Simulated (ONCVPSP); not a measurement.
**Pseudopotential generation for Ga: ONCV, PBEsol**

Aim: build the potential from the settings below, then test how well it stands in for the atom: other configurations, scattering, ghost states and the plane-wave cutoff that it needs.

The numbers are computed with ONCVPSP 4.0.1.1 (patched build) (PBEsol, scalar-relativistic, spin-unpolarised reference atom).

### 1 The design

Typed settings, in words:

```
element                 : gallium (Ga, Z = 31)
type                    : optimised norm-conserving Vanderbilt (ONCV)
frozen core             : [Ar]
valence charge          : 13
reference configuration : 3d10 4s2 4p1
partial waves           : 4s: rc 2.10 bohr, ncon 4, nbas 7, qcut 3.1 1/bohr, 1 projector; 4p: rc 2.85 bohr, ncon 5, nbas 8, qcut 2.5 1/bohr, 2 projectors, debl 3.3 Ha; 3d: rc 1.20 bohr, ncon 3, nbas 7, qcut 14.7 1/bohr, 1 projector
local potential         : polynomial inside 0.80 bohr (lpopt 1, dvloc0 1 Ha)
core correction         : polynomial model core, fcfact 0.45
```

The nodes and maxima of the atom's own shells, from an earlier all-electron run, set the scale for the radii.

All-electron outer shells of the reference configuration (PBEsol, scalar-relativistic, ld1.x):

| shell | level (eV) | outermost node (bohr) | outermost maximum (bohr) |
| --- | --- | --- | --- |
| 3s | -147.78 | 0.27 | 0.56 |
| 3p | -98.68 | 0.24 | 0.56 |
| 3d | -19.16 | – | 0.53 |
| 4s | -8.96 | 0.81 | 1.90 |
| 4p | -2.57 | 0.87 | 2.53 |

### 2 Generating the potential

Contents of Ga.dat:

```
# ATOM AND REFERENCE CONFIGURATION
# atsym  z   nc   nv     iexc    psfile
  Ga 31.00    5    3  -116133      upf
#
#   n    l    f
    1    0    2.00
    2    0    2.00
    2    1    6.00
    3    0    2.00
    3    1    6.00
    3    2   10.00
    4    0    2.00
    4    1    1.00
#
# PSEUDOPOTENTIAL AND OPTIMIZATION
# lmax
    2
#
#   l,   rc,      ep,       ncon, nbas, qcut
    0    2.10    0.00    4    7    3.10
    1    2.85    0.00    5    8    2.50
    2    1.20    0.00    3    7   14.70
#
# LOCAL POTENTIAL
# lloc, lpopt,  rc(5),   dvloc0
    4    1    0.80    1.00
#
# VANDERBILT-KLEINMAN-BYLANDER PROJECTORs
# l, nproj, debl
    0    1    1.60
    1    2    3.30
    2    1    0.40
#
# MODEL CORE CHARGE
# icmod, fcfact, rcfact
    1    0.45    0.00
#
# LOG DERIVATIVE ANALYSIS
# epsh1, epsh2, depsh
   -2.00    5.00    0.02
#
# OUTPUT GRID
# rlmax, drl
    6.00    0.01
#
# TEST CONFIGURATIONS
# ncnf
    4
# nvcnf
#   n    l    f
    3
    3    2   10.00
    4    0    2.00
    4    1    0.00
#
    3
    3    2   10.00
    4    0    1.00
    4    1    0.00
#
    3
    3    2   10.00
    4    0    0.00
    4    1    0.00
#
    3
    3    2    9.00
    4    0    2.00
    4    1    1.00
#
```

Command:

```
$ oncvpsp.x < Ga.dat > Ga.out
```

What the program wrote to Ga.out (without the consistency checks and plot data):

```text
ONCVPSP  (Optimized Norm-Conservinng Vanderbilt PSeudopotential)
scalar-relativistic version 4.0.1.1, modified

#   n    l    f        energy (Ha)
    1    0    2.00    -3.7561965E+02
    2    0    2.00    -4.6348649E+01
    2    1    6.00    -4.0359209E+01
    3    0    2.00    -5.4307204E+00
    3    1    6.00    -3.6264969E+00
    3    2   10.00    -7.0419174E-01
    4    0    2.00    -3.2937413E-01
    4    1    1.00    -9.4479440E-02

Reference configufation results
  iterations    32
  all-electron total energy (Ha)   -1.94245904D+03

Begin loop to  construct optimized pseudo wave functions
and semi-local pseudopoentials for all angular momenta

Calculating optimized projector #   1

 for l=   0

    Fraction of norm inside rc  0.454394
    Optimizing pswf for qcut=   3.11 a_B^-1,  ecut=   4.82 Ha
    Residual kinetic energy error=  3.61D-03 Ha

    Energy error per electron        Cutoff
         Ha          eV             Ha
         0.01000     0.27211        3.65
         0.00100     0.02721       11.37
         0.00010     0.00272       25.41
         0.00001     0.00027       30.52

   Wellstate for l =  1  n =  7
     eigenvalue =   3.2055
     asymptotic potential =   3.7055
     half-point radius =  4.5854

Calculating optimized projector #   1

 for l=   1

    Fraction of norm inside rc  0.426119
    Optimizing pswf for qcut=   2.49 a_B^-1,  ecut=   3.11 Ha
    Residual kinetic energy error=  1.87D-04 Ha

    Energy error per electron        Cutoff
         Ha          eV             Ha
         0.01000     0.27211        1.34
         0.00100     0.02721        2.23
         0.00010     0.00272        8.20
         0.00001     0.00027       21.29

Calculating optimized projector #   2

 for l=   1

    Fraction of norm inside rc  0.215348
    Optimizing pswf for qcut=   2.49 a_B^-1,  ecut=   3.11 Ha
    Residual kinetic energy error=  6.51D-01 Ha

    Energy error per electron        Cutoff
         Ha          eV             Ha
         0.01000     0.27211        6.75
         0.00100     0.02721       11.52
         0.00010     0.00272       25.19
         0.00001     0.00027       28.98

Calculating optimized projector #   1

 for l=   2

    Fraction of norm inside rc  0.840467
    Optimizing pswf for qcut=  14.69 a_B^-1,  ecut= 107.89 Ha
    Residual kinetic energy error=  1.97D-07 Ha

    Energy error per electron        Cutoff
         Ha          eV             Ha
         0.01000     0.27211       67.34
         0.00100     0.02721       79.00
         0.00010     0.00272       88.86
         0.00001     0.00027       96.48

Construct Vanderbilt / Kleinmman-Bylander projectors

B matrix Hermiticity error, ll=   1
   1   2    5.0151E-05

  Orthonormal projector coefficients  6.2792E+00  5.1784E-01

Model core correction analysis
  based on d2Exc/dn_idn_j

d2excae - all-electron derivatives

   -3.043027D-02   -6.073861D-03   -2.372167D-03
   -6.130587D-03   -2.785777D-02   -1.541521D-02
   -2.463694D-03   -1.667955D-02   -1.028805D-02

d2excps - pseudofunction derivatives with no core correction

   -4.830389D-02   -7.009857D-03   -2.579322D-03
   -7.066613D-03   -2.792325D-02   -1.535318D-02
   -2.670969D-03   -1.661902D-02   -1.017582D-02

rms 2nd derivative error    5.975214E-03

Polynomial model core charge

d2excps - pseudofunction derivatives with core correction

   -3.544790D-02   -6.151179D-03   -2.333031D-03
   -6.207920D-03   -2.743464D-02   -1.521614D-02
   -2.424567D-03   -1.648046D-02   -1.015017D-02

rms 2nd derivative error    1.682227E-03

Pseudoatom total energy  -75.773043

Diagnostic tests using Vanderbilt-Kleinman-Bylander pseudopotentials
  1 or more projectors used as specified by nproj input data

   l    rcore       rmatch      e in        delta e   norm test  slope test

   0   2.1039351   2.1678152  -0.3293741  -0.0000014   0.9999995   1.0000096

   1   2.8544955   2.9411642  -0.0944794  -0.0000002   1.0000036   1.0000086
   1   2.8544955   2.9411642   3.2055206   0.0000033   1.0001029   1.0001029

   2   1.2062023   1.2428252  -0.7041917  -0.0000084   0.9999937   1.0000122

 Testing for bound ghosts
   n   l    E NL Schr. Eq   E Basis Diag.   E Cutoff

       0                       -3.972562     28.32  WARNING - GHOST(-)
   1   0       -0.329375       -0.327047     28.32

   2   1       -0.094480       -0.091538     36.99

   3   2       -0.704200       -0.702765    126.88

 Testing for highly-localized positive-energy ghosts
       l    <radius>/rc     E Basis Diag.   E Cutoff

       1        0.404853        4.015141     36.99  WARNING - GHOST(+)

Test configuration 0

   n   l     f        eae           eps        diff
   1   0  2.0000 -375.61965393
   2   0  2.0000  -46.34864928
   2   1  6.0000  -40.35920948
   3   0  2.0000   -5.43072042
   3   1  6.0000   -3.62649692
   3   2 10.0000   -0.70419174   -0.70420012   -8.38D-06
   4   0  2.0000   -0.32937413   -0.32937548   -1.35D-06
   4   1  1.0000   -0.09447944   -0.09447963   -1.91D-07

    Total energies and differences
      AE_ref= -1.94245904D+03  AE_tst= -1.94245904D+03  dif=  0.00D+00
      PS_ref= -7.57730432D+01  PS_tst= -7.57730432D+01  dif= -1.71D-13
      PSP excitation error=  1.71D-13

Test configuration 1

   n   l     f        eae           eps        diff
   1   0  2.0000 -375.92733777
   2   0  2.0000  -46.65355864
   2   1  6.0000  -40.66447422
   3   0  2.0000   -5.73608184
   3   1  6.0000   -3.93199529
   3   2 10.0000   -1.00907077   -1.00784830    1.22D-03
   4   0  2.0000   -0.60131681   -0.60153475   -2.18D-04

    Total energies and differences
      AE_ref= -1.94245904D+03  AE_tst= -1.94225032D+03  dif=  2.09D-01
      PS_ref= -7.57730432D+01  PS_tst= -7.55642280D+01  dif=  2.09D-01
      PSP excitation error= -8.77D-05

Test configuration 2

   n   l     f        eae           eps        diff
   1   0  2.0000 -376.37605627
   2   0  2.0000  -47.09223196
   2   1  6.0000  -41.10399110
   3   0  2.0000   -6.17882276
   3   1  6.0000   -4.37474556
   3   2 10.0000   -1.44746884   -1.44564447    1.82D-03
   4   0  1.0000   -0.95668758   -0.95801664   -1.33D-03

    Total energies and differences
      AE_ref= -1.94245904D+03  AE_tst= -1.94147356D+03  dif=  9.85D-01
      PS_ref= -7.57730432D+01  PS_tst= -7.47867379D+01  dif=  9.86D-01
      PSP excitation error= -8.24D-04

Test configuration 3

psatom: WARNING lschvkbb convergence error n,l,iter=   2   1   4
ea(ii),et,emin,emax -1.028636E-01 -1.131499E-01 -1.131499E-01 -1.131499E-01
run_config: WARNING for fully non-local PS atom, stg. 1
 WARNING no output for configuration 4

Test configuration 4

   n   l     f        eae           eps        diff
   1   0  2.0000 -376.33193440
   2   0  2.0000  -47.09367464
   2   1  6.0000  -41.10126073
   3   0  2.0000   -6.11857165
   3   1  6.0000   -4.30653983
   3   2  9.0000   -1.35728092   -1.37231769   -1.50D-02
   4   0  2.0000   -0.71135253   -0.71064790    7.05D-04
   4   1  1.0000   -0.40894435   -0.40708794    1.86D-03

    Total energies and differences
      AE_ref= -1.94245904D+03  AE_tst= -1.94144070D+03  dif=  1.02D+00
      PS_ref= -7.57730432D+01  PS_tst= -7.47474986D+01  dif=  1.03D+00
      PSP excitation error= -7.20D-03
```

Wall time 4.5 s (1 thread of Neoverse-N1, shared host).

All-electron and pseudo partial waves u(r) = r·R(r), from the program's wave files:

| r (bohr) | 4p AE | 4p PS | 3d AE | 3d PS |
| --- | --- | --- | --- | --- |
| 0.143 | 0.1126 | 0.0049 | 0.2918 | 0.0762 |
| 0.285 | -0.0727 | 0.0195 | 0.7903 | 0.4537 |
| 0.428 | -0.1975 | 0.0440 | 1.0516 | 0.9619 |
| 0.570 | -0.1940 | 0.0774 | 1.0917 | 1.2181 |
| 0.713 | -0.1160 | 0.1186 | 1.0182 | 1.1485 |
| 0.855 | -0.0108 | 0.1646 | 0.9037 | 0.9543 |
| 0.998 | 0.0977 | 0.2136 | 0.7812 | 0.7884 |
| 1.140 | 0.1967 | 0.2633 | 0.6671 | 0.6672 |
| 1.283 | 0.2832 | 0.3131 | 0.5649 | 0.5649 |
| 1.425 | 0.3553 | 0.3617 | 0.4771 | 0.4771 |
| 1.568 | 0.4146 | 0.4088 | 0.4017 | 0.4017 |
| 1.710 | 0.4615 | 0.4520 | 0.3383 | 0.3383 |
| 1.853 | 0.4981 | 0.4899 | 0.2845 | 0.2845 |
| 1.995 | 0.5251 | 0.5200 | 0.2395 | 0.2395 |
| 2.138 | 0.5442 | 0.5418 | 0.2015 | 0.2015 |
| 2.280 | 0.5564 | 0.5556 | 0.1697 | 0.1697 |
| 2.423 | 0.5627 | 0.5625 | 0.1427 | 0.1427 |
| 2.565 | 0.5640 | 0.5639 | 0.1202 | 0.1202 |
| 2.708 | 0.5611 | 0.5611 | 0.1011 | 0.1011 |
| 2.850 | 0.5548 | 0.5548 | 0.0852 | 0.0852 |
| 2.992 | 0.5457 | 0.5457 | 0.0718 | 0.0718 |
| 3.135 | 0.5343 | 0.5343 | 0.0604 | 0.0604 |
| 3.278 | 0.5210 | 0.5210 | 0.0508 | 0.0508 |
| 3.420 | 0.5064 | 0.5064 | 0.0428 | 0.0428 |
| 3.563 | 0.4906 | 0.4906 | 0.0360 | 0.0360 |
| 3.705 | 0.4741 | 0.4741 | 0.0303 | 0.0303 |

Densities times 4π (e/bohr³); a dash where the program caps the true core:

| r (bohr) | pseudo valence | true core | model core |
| --- | --- | --- | --- |
| 0.143 | 2.943 | – | 36.95 |
| 0.428 | 50.67 | 68.49 | 31.36 |
| 0.713 | 26.2 | 22.72 | 16.4 |
| 0.998 | 6.556 | 4.288 | 4.246 |
| 1.283 | 2.326 | 0.7125 | 0.7125 |
| 1.568 | 1.073 | 0.117 | 0.117 |
| 1.853 | 0.6004 | 0.01956 | 0.01956 |
| 2.138 | 0.3649 | 0.003352 | 0.003352 |
| 2.423 | 0.2302 | 0.0005872 | 0.0005872 |
| 2.708 | 0.1478 | 0.0001049 | 0.0001049 |
| 2.992 | 0.09593 | 1.918e-05 | 1.918e-05 |
| 3.278 | 0.06257 | 3.55e-06 | 3.55e-06 |
| 3.563 | 0.04117 | 6.938e-07 | 6.938e-07 |

### 3 The configuration tests of the same run

1 test gave no usable energy difference (3d10 4s0 4p0).

Energies count from the reference configuration 3d10 4s2 4p1; the error is all-electron less pseudo.

| valence configuration | charge | ΔE all-electron (eV) | error AE − PS (meV) |
| --- | --- | --- | --- |
| 3d10 4s2 4p0 | +1 | 5.680 | -2.4 |
| 3d10 4s1 4p0 | +2 | 26.816 | -22 |
| 3d9 4s2 4p1 | +1 | 27.711 | -196 |

### 4 Logarithmic derivatives

Taken from the files of the generation run. The phase is arctan(r·R′/R) of the radial function R, unwrapped, with energies in Ha. A pole is an energy at which the radial function vanishes at the test radius. The pseudo phase is shifted by a multiple of π to meet the all-electron one at the reference energy. Levels narrower than the energy grid can be missing from the poles. The last column is the largest difference on the grid between −0.5 and +0.5 Ha.

```tsv
channel	radius (bohr)	reference (Ha)	poles AE	poles PS	window around the reference with phases within 0.05 rad (Ha)	largest difference near zero (rad)
s	2.13	-0.33	0.96	0.91, 4.89	below 1.7	0.004
p	2.89	-0.09	0.49, 3.40	0.49, 3.39, 4.05	below 1.4	0.001
d	1.22	-0.70	0.10	0.12	below 1.9	0.009
```

Phases (rad) along the scan:

| E (Ha) | d AE | d PS | p AE | p PS |
| --- | --- | --- | --- | --- |
| -1.98 | 0.572 | 0.586 | 1.345 | 1.344 |
| -1.62 | 0.165 | 0.181 | 1.309 | 1.309 |
| -1.26 | -0.458 | -0.450 | 1.253 | 1.253 |
| -0.90 | -0.991 | -0.990 | 1.143 | 1.143 |
| -0.54 | -1.297 | -1.296 | 0.824 | 0.823 |
| -0.18 | -1.475 | -1.472 | -0.597 | -0.597 |
| 0.18 | -1.594 | -1.587 | -1.380 | -1.380 |
| 0.54 | -1.685 | -1.673 | -1.593 | -1.595 |
| 0.90 | -1.762 | -1.745 | -1.749 | -1.754 |
| 1.26 | -1.837 | -1.811 | -2.038 | -2.061 |
| 1.62 | -1.914 | -1.876 | -3.410 | -3.507 |
| 1.98 | -2.002 | -1.946 | -4.342 | -4.357 |
| 2.34 | -2.109 | -2.026 | -4.536 | -4.540 |
| 2.70 | -2.248 | -2.121 | -4.621 | -4.622 |
| 3.06 | -2.437 | -2.241 | -4.674 | -4.674 |
| 3.42 | -2.698 | -2.398 | -4.715 | -4.716 |
| 3.78 | -3.032 | -2.604 | -4.754 | -4.766 |
| 4.14 | -3.393 | -2.869 | -4.800 | -7.894 |
| 4.50 | -3.705 | -3.176 | -4.869 | -7.960 |
| 4.86 | -3.937 | -3.478 | -5.021 | -8.045 |

### 5 Plane-wave cutoff and ghosts

From the same output: the cutoffs (Ha) at which the residual kinetic energy of the hardest occupied pseudo-wave falls to 1 and 0.1 mHa per electron are 79 Ha and 89 Ha.

The program's own ghost test: GHOST(-) flagged for s at -108.1 eV; GHOST(+) flagged for p at 109.3 eV.

Cutoff (Ha) at which the first wave of each channel reaches a given error (Ha per electron):

| error | s | p | d |
| --- | --- | --- | --- |
| 1.0e-02 | 3.6 | 1.3 | 67.3 |
| 3.2e-03 | 5.2 | 1.7 | 73.3 |
| 1.0e-03 | 11.4 | 2.2 | 79.0 |
| 3.2e-04 | 22.1 | 2.8 | 84.6 |
| 1.0e-04 | 25.4 | 8.2 | 88.9 |
| 3.2e-05 | 27.9 | 18.2 | 92.7 |
| 1.0e-05 | 30.5 | 21.3 | 96.5 |

### 6 Outcome

```
                                                quantity                                        value
  cutoffs for 1 and 0.1 mHa per electron, occupied waves                              79 Ha and 89 Ha
                                            bound ghosts                              s at -108.10 eV
                                          GHOST(+) flags                                  p at 109 eV
                            largest test error (AE − PS)  -196 meV, for 3d9 4s2 4p1 (1 test unsolved)
largest phase difference near zero energy, channels read                                    0.009 rad
 rms error of d²Exc/dn², without and with the model core                            5.98 and 1.68 mHa
```

It has a bound ghost (s), a state that the atom doesn't have, and that rules the file out. The worst unpolarised test, 3d9 4s2 4p1, is off by 196 meV on 27.7 eV; by total energies transferability rates as poor. Of the tests 1 gave no usable energy difference, which is a warning in itself. By its cutoff, 79 Ha for the looser tolerance, it is very hard. At the looser tolerance the 3d wave is the slowest; 4s needs 11 Ha. Near zero energy the phases of the channels with partial waves agree within 0.009 rad. The program also flags highly localised states, GHOST(+) (p). All of this concerns the isolated atom, not yet a solid.
